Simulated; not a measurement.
# CsBr: a single-point run

Aim: a sound single-point run of CsBr. The structure is shown as the input types it. The cell is built on a prototype (rocksalt) and needn't be the phase found in nature.

Program: an electronic-structure code. Level of theory: density functional or hybrid calculation with the settings of its input, plane waves (as first typed). These are calculated values, not measurements.

## (1) Starting point

Symmetry: Fm-3m, No. 225, cubic system. The conventional cell has a = 7.314 Å, b = 7.314 Å, c = 7.314 Å, α = 90.00°, β = 90.00°, γ = 90.00°. Cs (site symmetry m-3m) has 6 Br at 3.66 Å as nearest neighbours. Br (site symmetry m-3m) is surrounded by 6 Cs at 3.66 Å.

The cell carries a charge of -2 e.

As a file:

```xyz
2
Lattice="0.0000 3.6570 3.6570 3.6570 0.0000 3.6570 3.6570 3.6570 0.0000" Properties=species:S:1:pos:R:3 pbc="T T T"
Cs    0.0000    0.0000    0.0000
Br    3.6570    3.6570    3.6570
```

## (2) Running it

Contents of input.yaml:

```yaml
crystal:
  lattice:
    - [0.0, 3.6569616476, 3.6569616476]
    - [3.6569616476, 0.0, 3.6569616476]
    - [3.6569616476, 3.6569616476, 0.0]
  atoms:
    - { symbol: Cs, position: [0.0, 0.0, 0.0] }
    - { symbol: Br, position: [0.5, 0.5, 0.5] }
kpoints:
  mp_grid: { grid: [4, 4, 4] }
hamiltonian:
  xc: r2scan
scf:
  occupations: { method: fixed }
  n_extra_bands: 4
  max_iter: 89
output:
  forces: true
  stress: true
  eigenvalues: true
total_charge: -2
```

The run is started by

```console
> dft run input.yaml --threads 4 --pin off --max-ram 3686MiB --backend cpu --events-out ev --progress --plain --runs-dir out
```

Q: Will this input give a usable result? If not, why, and what should change?

This run ends as converged, with warnings (band overlap at count, metallic iterate, unresolved pair at count). Its log warns: «a fill by count may have filled part of one level: at k-index 7 the highest filled band, 6.273769 eV, and the lowest empty band, 6.273769 eV, stand 3.011e-13 eV apart ...»

In the input, total_charge is -2. The net charge is not the one intended, so the run treats another number of electrons.

Run again and compare: delete total_charge (the default then holds).

The run behind this (2 atoms in its input) took 2 s of wall time on 4 threads (processor not recorded). The program was a development build.
